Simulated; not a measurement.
Crystal: WS.

```xyz
2
Lattice="3.4448 0.0000 0.0000 0.0000 3.4448 0.0000 0.0000 0.0000 3.4448" Properties=species:S:1:pos:R:3 pbc="T T T"
W     1.7224    1.7224    1.7224
S     0.0000    0.0000    0.0000
```

The cell was built by a generator and needn't be a form met in nature.

* Program: an electronic-structure code
* Task: relaxation of cell and atoms
* Functional: PBE0
* Potentials or basis: built-in PAW
* Cutoff: 420 eV (not typed: the program's choice for these potentials)
* k mesh: 4 × 4 × 4
* Occupations: fermi-dirac, width 0.05 eV
* Spin: no spin polarisation

At the start: volume 20.44 Å³/atom.

How do energy, volume and symmetry change on relaxing?

It ends after 7 steps and the volume is 13.16 Å³/atom (-35.6 %); space group Pm-3m (No. 221, to 0.05 Å).

Step by step:
```
step  energy change (eV)  largest force (eV/Å)  volume (Å³)
   1              0.0000                0.0000        40.88
   2             -1.3775                0.0000        35.19
   3             -2.4146                0.0000        30.05
   4             -2.8013                0.0000        25.44
   5             -2.8284                0.0000        26.42
   6             -2.8287                0.0000        26.32
   7             -2.8267                0.0000        26.32
```

Final structure:
```
CELL_PARAMETERS angstrom
2.97465 0.00000 0.00000
0.00000 2.97465 0.00000
0.00000 0.00000 2.97465
ATOMIC_POSITIONS crystal
W 0.50000 0.50000 0.50000
S 0.00000 0.00000 0.00000
```

Caveat: the k mesh is coarse (spacing up to 0.46 Å⁻¹), so the values aren't converged, least of all with exact exchange; the volume moved by over 15 %; the plane-wave basis is chosen anew once the cell has moved, so the energies of steps on either side of that aren't comparable; the PAW data sets come from PBE, with cores solved anew for the run's functional, which leaves a small shift of forces and pressure.

Time and hardware: the PBE0 cell relaxation behind this (2 atoms in its input) took 2.5 min (wall time) on one NVIDIA H100 GPU, with 2 threads of AMD EPYC 7R13 (Zen 3). The host was shared with other jobs. The program was a development build.
